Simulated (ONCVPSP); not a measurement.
# Pseudopotential generation for Ga: ONCV, LDA (Perdew-Wang 92)

Task: generate the file, and judge it by its errors in other configurations, its logarithmic derivatives, its ghosts and its cutoff.

Method: ONCVPSP 4.0.1.1 (patched build), LDA (Perdew-Wang 92), scalar-relativistic.

## Step 1: The atom and the settings

Typed settings, in words:

```json
{
  "element": "gallium (Ga, Z = 31)",
  "type": "optimised norm-conserving Vanderbilt (ONCV)",
  "frozen core": "[Ar]",
  "valence charge": "13",
  "reference configuration": "3d10 4s2 4p0.75 (charge +0.25)",
  "partial waves": "4s: rc 1.85 bohr, ncon 4, nbas 8, qcut 4.3 1/bohr, 1 projector; 4p: rc 1.75 bohr, ncon 4, nbas 7, qcut 4.3 1/bohr, 2 projectors, debl 0.4 Ha; 3d: rc 1.15 bohr, ncon 4, nbas 9, qcut 13 1/bohr, 2 projectors, debl 3.8 Ha",
  "local potential": "polynomial inside 1.15 bohr (lpopt 2, dvloc0 0 Ha)",
  "core correction": "not asked for"
}
```

The nodes and maxima of the atom's own shells, from an earlier all-electron run, set the scale for the radii.

All-electron outer shells of the reference configuration (LDA (PZ), scalar-relativistic, ld1.x):

| shell | level (eV) | outermost node (bohr) | outermost maximum (bohr) |
| --- | --- | --- | --- |
| 3s | -149.28 | 0.27 | 0.56 |
| 3p | -100.51 | 0.24 | 0.56 |
| 3d | -21.25 | – | 0.53 |
| 4s | -10.88 | 0.81 | 1.87 |
| 4p | -4.22 | 0.87 | 2.47 |

## Step 2: Generating the potential

File Ga.dat:

```
# ATOM AND REFERENCE CONFIGURATION
# atsym  z   nc   nv     iexc    psfile
  Ga 31.00    5    3  -001012      upf
#
#   n    l    f
    1    0    2.00
    2    0    2.00
    2    1    6.00
    3    0    2.00
    3    1    6.00
    3    2   10.00
    4    0    2.00
    4    1    0.75
#
# PSEUDOPOTENTIAL AND OPTIMIZATION
# lmax
    2
#
#   l,   rc,      ep,       ncon, nbas, qcut
    0    1.85    0.00    4    8    4.30
    1    1.75    0.00    4    7    4.30
    2    1.15    0.00    4    9   13.00
#
# LOCAL POTENTIAL
# lloc, lpopt,  rc(5),   dvloc0
    4    2    1.15    0.00
#
# VANDERBILT-KLEINMAN-BYLANDER PROJECTORs
# l, nproj, debl
    0    1    1.10
    1    2    0.40
    2    2    3.80
#
# MODEL CORE CHARGE
# icmod, fcfact, rcfact
    0    0.00    0.00
#
# LOG DERIVATIVE ANALYSIS
# epsh1, epsh2, depsh
   -2.00    5.00    0.02
#
# OUTPUT GRID
# rlmax, drl
    6.00    0.01
#
# TEST CONFIGURATIONS
# ncnf
    4
# nvcnf
#   n    l    f
    3
    3    2   10.00
    4    0    2.00
    4    1    1.00
#
    3
    3    2   10.00
    4    0    2.00
    4    1    0.00
#
    3
    3    2   10.00
    4    0    1.00
    4    1    0.00
#
    3
    3    2   10.00
    4    0    0.00
    4    1    0.00
#
```

Started as:

```bash
$ oncvpsp.x < Ga.dat > Ga.out
```

Output in Ga.out (without the consistency checks and plot data):

```text
ONCVPSP  (Optimized Norm-Conservinng Vanderbilt PSeudopotential)
scalar-relativistic version 4.0.1.1, modified

#   n    l    f        energy (Ha)
    1    0    2.00    -3.7530395E+02
    2    0    2.00    -4.6374349E+01
    2    1    6.00    -4.0426471E+01
    3    0    2.00    -5.4862751E+00
    3    1    6.00    -3.6938148E+00
    3    2   10.00    -7.8125507E-01
    4    0    2.00    -3.9946164E-01
    4    1    0.75    -1.5493860E-01

Reference configufation results
  iterations    28
  all-electron total energy (Ha)   -1.94109013D+03

Begin loop to  construct optimized pseudo wave functions
and semi-local pseudopoentials for all angular momenta

Calculating optimized projector #   1

 for l=   0

    Fraction of norm inside rc  0.341303
    Optimizing pswf for qcut=   4.29 a_B^-1,  ecut=   9.20 Ha
    Residual kinetic energy error=  1.68D-04 Ha

    Energy error per electron        Cutoff
         Ha          eV             Ha
         0.01000     0.27211        5.07
         0.00100     0.02721        7.48
         0.00010     0.00272       10.26
         0.00001     0.00027       42.20

   Wellstate for l =  1  n =  5
     eigenvalue =   0.2451
     asymptotic potential =   0.7451
     half-point radius =  7.4131

Calculating optimized projector #   1

 for l=   1

    Fraction of norm inside rc  0.114908
    Optimizing pswf for qcut=   4.29 a_B^-1,  ecut=   9.19 Ha
    Residual kinetic energy error=  7.25D-05 Ha

    Energy error per electron        Cutoff
         Ha          eV             Ha
         0.01000     0.27211        1.49
         0.00100     0.02721        5.14
         0.00010     0.00272        8.84
         0.00001     0.00027       42.94

Calculating optimized projector #   2

 for l=   1

    Fraction of norm inside rc  0.086245
    Optimizing pswf for qcut=   4.29 a_B^-1,  ecut=   9.19 Ha
    Residual kinetic energy error=  7.35D-04 Ha

    Energy error per electron        Cutoff
         Ha          eV             Ha
         0.01000     0.27211        1.70
         0.00100     0.02721        6.64
         0.00010     0.00272       35.03
         0.00001     0.00027       61.71

   Wellstate for l =  2  n =  5
     eigenvalue =   3.0187
     asymptotic potential =   3.5187
     half-point radius =  2.6481

Calculating optimized projector #   1

 for l=   2

    Fraction of norm inside rc  0.819970
    Optimizing pswf for qcut=  13.00 a_B^-1,  ecut=  84.50 Ha
    Residual kinetic energy error=  2.48D-05 Ha

    Energy error per electron        Cutoff
         Ha          eV             Ha
         0.01000     0.27211       62.16
         0.00100     0.02721       72.00
         0.00010     0.00272       79.66
         0.00001     0.00027      133.63

Calculating optimized projector #   2

 for l=   2

    Fraction of norm inside rc  0.072840
    Optimizing pswf for qcut=  13.00 a_B^-1,  ecut=  84.50 Ha
    Residual kinetic energy error=  6.38D-05 Ha

    Energy error per electron        Cutoff
         Ha          eV             Ha
         0.01000     0.27211       60.86
         0.00100     0.02721       72.90
         0.00010     0.00272       82.61
         0.00001     0.00027      190.24

Construct Vanderbilt / Kleinmman-Bylander projectors

B matrix Hermiticity error, ll=   1
   1   2    8.9042E-06

  Orthonormal projector coefficients  3.6557E+01  2.0230E+00

B matrix Hermiticity error, ll=   2
   1   2   -4.8565E-04

  Orthonormal projector coefficients -2.0232E+01 -5.8936E+00

Pseudoatom total energy  -74.317082

Diagnostic tests using Vanderbilt-Kleinman-Bylander pseudopotentials
  1 or more projectors used as specified by nproj input data

   l    rcore       rmatch      e in        delta e   norm test  slope test

   0   1.8555589   1.9118977  -0.3994616  -0.0000016   1.0000000   1.0000638

   1   1.7582998   1.8116856  -0.1549386   0.0000016   1.0000206   1.0000157
   1   1.7582998   1.8116856   0.2450614   0.0000063   1.0001081   1.0001081

   2   1.1567361   1.1918571  -0.7812551  -0.0000083   1.0001821   1.0002023
   2   1.1567361   1.1918571   3.0187449   0.0001160   1.0002649   1.0002649

 Testing for bound ghosts
   n   l    E NL Schr. Eq   E Basis Diag.   E Cutoff

   1   0       -0.399463       -0.393710     54.18

   2   1       -0.154937       -0.113165     71.04

   3   2       -0.781263       -0.779256    331.51

 Testing for highly-localized positive-energy ghosts
       l    <radius>/rc     E Basis Diag.   E Cutoff

       0        0.835766        0.993783     54.18  WARNING - GHOST(+)

       1        0.473071       37.995679     71.04  WARNING - GHOST(+)

       1        0.556830       76.940753     71.04  WARNING - GHOST(+)

Test configuration 0

   n   l     f        eae           eps        diff
   1   0  2.0000 -375.30394617
   2   0  2.0000  -46.37434885
   2   1  6.0000  -40.42647112
   3   0  2.0000   -5.48627511
   3   1  6.0000   -3.69381476
   3   2 10.0000   -0.78125507   -0.78126336   -8.29D-06
   4   0  2.0000   -0.39946164   -0.39946322   -1.59D-06
   4   1  0.7500   -0.15493860   -0.15493698    1.61D-06

    Total energies and differences
      AE_ref= -1.94109013D+03  AE_tst= -1.94109013D+03  dif=  0.00D+00
      PS_ref= -7.43170818D+01  PS_tst= -7.43170818D+01  dif=  1.67D-11
      PSP excitation error= -1.67D-11

Test configuration 1

   n   l     f        eae           eps        diff
   1   0  2.0000 -375.23552841
   2   0  2.0000  -46.30634082
   2   1  6.0000  -40.35840439
   3   0  2.0000   -5.41814329
   3   1  6.0000   -3.62566127
   3   2 10.0000   -0.71319787   -0.71347222   -2.74D-04
   4   0  2.0000   -0.33700069   -0.33701567   -1.50D-05
   4   1  1.0000   -0.10043957   -0.10044128   -1.71D-06

    Total energies and differences
      AE_ref= -1.94109013D+03  AE_tst= -1.94112195D+03  dif= -3.18D-02
      PS_ref= -7.43170818D+01  PS_tst= -7.43489045D+01  dif= -3.18D-02
      PSP excitation error=  3.84D-06

Test configuration 2

   n   l     f        eae           eps        diff
   1   0  2.0000 -375.54539847
   2   0  2.0000  -46.61323029
   2   1  6.0000  -40.66569455
   3   0  2.0000   -5.72570955
   3   1  6.0000   -3.93332765
   3   2 10.0000   -1.02004809   -1.01854967    1.50D-03
   4   0  2.0000   -0.61200832   -0.61191049    9.78D-05

    Total energies and differences
      AE_ref= -1.94109013D+03  AE_tst= -1.94090577D+03  dif=  1.84D-01
      PS_ref= -7.43170818D+01  PS_tst= -7.41327109D+01  dif=  1.84D-01
      PSP excitation error= -9.08D-06

Test configuration 3

   n   l     f        eae           eps        diff
   1   0  2.0000 -375.99646883
   2   0  2.0000  -47.05440791
   2   1  6.0000  -41.10772807
   3   0  2.0000   -6.17060971
   3   1  6.0000   -4.37812580
   3   2 10.0000   -1.46049178   -1.45476949    5.72D-03
   4   0  1.0000   -0.97284790   -0.97239923    4.49D-04

    Total energies and differences
      AE_ref= -1.94109013D+03  AE_tst= -1.94011573D+03  dif=  9.74D-01
      PS_ref= -7.43170818D+01  PS_tst= -7.33428732D+01  dif=  9.74D-01
      PSP excitation error=  1.87D-04

Test configuration 4

   n   l     f        eae           eps        diff
   1   0  2.0000 -376.49460957
   2   0  2.0000  -47.53861678
   2   1  6.0000  -41.59314230
   3   0  2.0000   -6.65909580
   3   1  6.0000   -4.86628569
   3   2 10.0000   -1.94221891   -1.93226686    9.95D-03

    Total energies and differences
      AE_ref= -1.94109013D+03  AE_tst= -1.93895460D+03  dif=  2.14D+00
      PS_ref= -7.43170818D+01  PS_tst= -7.21820982D+01  dif=  2.13D+00
      PSP excitation error=  5.49D-04
```

Wall time 4.5 s (1 thread of Neoverse-N1, shared host).

All-electron and pseudo partial waves u(r) = r·R(r), from the program's wave files:

| r (bohr) | 4p AE | 4p PS |
| --- | --- | --- |
| 0.093 | 0.1275 | 0.0019 |
| 0.185 | 0.0742 | 0.0073 |
| 0.278 | -0.0676 | 0.0163 |
| 0.370 | -0.1754 | 0.0286 |
| 0.463 | -0.2208 | 0.0446 |
| 0.555 | -0.2122 | 0.0641 |
| 0.648 | -0.1675 | 0.0880 |
| 0.740 | -0.1033 | 0.1156 |
| 0.833 | -0.0292 | 0.1472 |
| 0.925 | 0.0462 | 0.1812 |
| 1.018 | 0.1203 | 0.2177 |
| 1.110 | 0.1891 | 0.2549 |
| 1.203 | 0.2528 | 0.2932 |
| 1.295 | 0.3094 | 0.3316 |
| 1.388 | 0.3602 | 0.3703 |
| 1.480 | 0.4042 | 0.4077 |
| 1.573 | 0.4426 | 0.4433 |
| 1.665 | 0.4751 | 0.4751 |
| 1.758 | 0.5027 | 0.5027 |
| 1.850 | 0.5253 | 0.5253 |
| 1.943 | 0.5439 | 0.5438 |
| 2.035 | 0.5583 | 0.5583 |
| 2.128 | 0.5694 | 0.5694 |
| 2.220 | 0.5772 | 0.5771 |
| 2.313 | 0.5822 | 0.5822 |
| 2.405 | 0.5846 | 0.5846 |

## Step 3: The configuration tests of the same run

The tests as a table, with energies relative to 3d10 4s2 4p0.75.

| valence configuration | charge | ΔE all-electron (eV) | error AE − PS (meV) |
| --- | --- | --- | --- |
| 3d10 4s2 4p1 | 0 | -0.866 | +0.1 |
| 3d10 4s2 4p0 | +1 | 5.017 | -0.2 |
| 3d10 4s1 4p0 | +2 | 26.515 | +5.1 |
| 3d10 4s0 4p0 | +3 | 58.111 | +15 |

## Step 4: Does it scatter like the atom?

Taken from the files of the generation run. The phase is arctan(r·R′/R) of the radial function R, unwrapped, with energies in Ha. A pole is an energy at which the radial function vanishes at the test radius. The pseudo phase is shifted by a multiple of π to meet the all-electron one at the reference energy. Levels narrower than the energy grid can be missing from the poles. The last column is the largest difference on the grid between −0.5 and +0.5 Ha.

| channel | radius (bohr) | reference (Ha) | poles AE | poles PS | window around the reference with phases within 0.05 rad (Ha) | largest difference near zero (rad) |
| --- | --- | --- | --- | --- | --- | --- |
| s | 1.88 | -0.40 | 1.73 | 0.90, 2.29 | below 0.7 | 0.020 |
| p | 1.78 | -0.15 | 3.06 | 2.59 | below 2.6 | 0.000 |
| d | 1.17 | -0.78 | 0.17 | 0.17 | the whole range | 0.000 |

Phases (rad) along the scan:

| E (Ha) | s AE | s PS | p AE | p PS |
| --- | --- | --- | --- | --- |
| -1.98 | 1.037 | 1.025 | 1.147 | 1.140 |
| -1.62 | 0.887 | 0.873 | 1.072 | 1.067 |
| -1.26 | 0.610 | 0.593 | 0.960 | 0.957 |
| -0.90 | 0.081 | 0.068 | 0.779 | 0.777 |
| -0.54 | -0.588 | -0.589 | 0.463 | 0.462 |
| -0.18 | -1.016 | -1.018 | -0.053 | -0.053 |
| 0.18 | -1.238 | -1.250 | -0.605 | -0.605 |
| 0.54 | -1.366 | -1.398 | -0.969 | -0.969 |
| 0.90 | -1.449 | -1.572 | -1.177 | -1.177 |
| 1.26 | -1.509 | -4.398 | -1.303 | -1.306 |
| 1.62 | -1.558 | -4.606 | -1.387 | -1.394 |
| 1.98 | -1.600 | -4.672 | -1.449 | -1.462 |
| 2.34 | -1.640 | -4.718 | -1.496 | -1.524 |
| 2.70 | -1.681 | -4.758 | -1.536 | -1.594 |
| 3.06 | -1.728 | -4.797 | -1.570 | -1.715 |
| 3.42 | -1.787 | -4.841 | -1.603 | -2.287 |
| 3.78 | -1.870 | -4.894 | -1.634 | -4.265 |
| 4.14 | -2.004 | -4.969 | -1.668 | -4.510 |
| 4.50 | -2.265 | -5.091 | -1.706 | -4.587 |
| 4.86 | -2.856 | -5.339 | -1.751 | -4.628 |

## Step 5: Plane-wave cutoff and ghosts

Read off the output, the cutoffs (Ha) at which the residual kinetic energy of the hardest occupied pseudo-wave falls to 1 and 0.1 mHa per electron: 72 Ha and 80 Ha.

The program's own ghost test: no bound ghost flagged; GHOST(+) flagged for s at 27.0 eV, p at 1033.9 eV, p at 2093.7 eV.

Cutoff (Ha) at which the first wave of each channel reaches a given error (Ha per electron):

| error | s | p | d |
| --- | --- | --- | --- |
| 1.0e-02 | 5.1 | 1.5 | 62.2 |
| 3.2e-03 | 6.4 | 2.1 | 67.0 |
| 1.0e-03 | 7.5 | 5.1 | 72.0 |
| 3.2e-04 | 8.7 | 6.9 | 75.7 |
| 1.0e-04 | 10.3 | 8.8 | 79.7 |
| 3.2e-05 | 24.4 | 25.3 | 83.6 |
| 1.0e-05 | 42.2 | 42.9 | 133.6 |

## Step 6: Outcome

| quantity | value |
| --- | --- |
| cutoffs for 1 and 0.1 mHa per electron, occupied waves | 72 Ha and 80 Ha |
| bound ghosts | none found |
| GHOST(+) flags | s at 27 eV, p at 1034 eV (1 near or above the test basis's cutoff) |
| largest test error (AE − PS) | +15 meV, for 3d10 4s0 4p0 |
| largest phase difference near zero energy, channels read | 0.020 rad |

By total energies transferability is good: the largest error is 15 meV on 58.1 eV, for 3d10 4s0 4p0. The potential is very hard: the looser tolerance needs 72 Ha. At the looser tolerance the 3d wave is the slowest; 4s needs 7 Ha. The program's ghost test flags no bound state. Near zero energy the phases of the channels with partial waves agree within 0.020 rad. The pseudo curves have a pole with no partner nearby in the atom's: s at 0.90 Ha. At positive energy that is a spurious or a displaced resonance. The program also flags highly localised states, GHOST(+) (s, p). All of this concerns the isolated atom, not yet a solid.
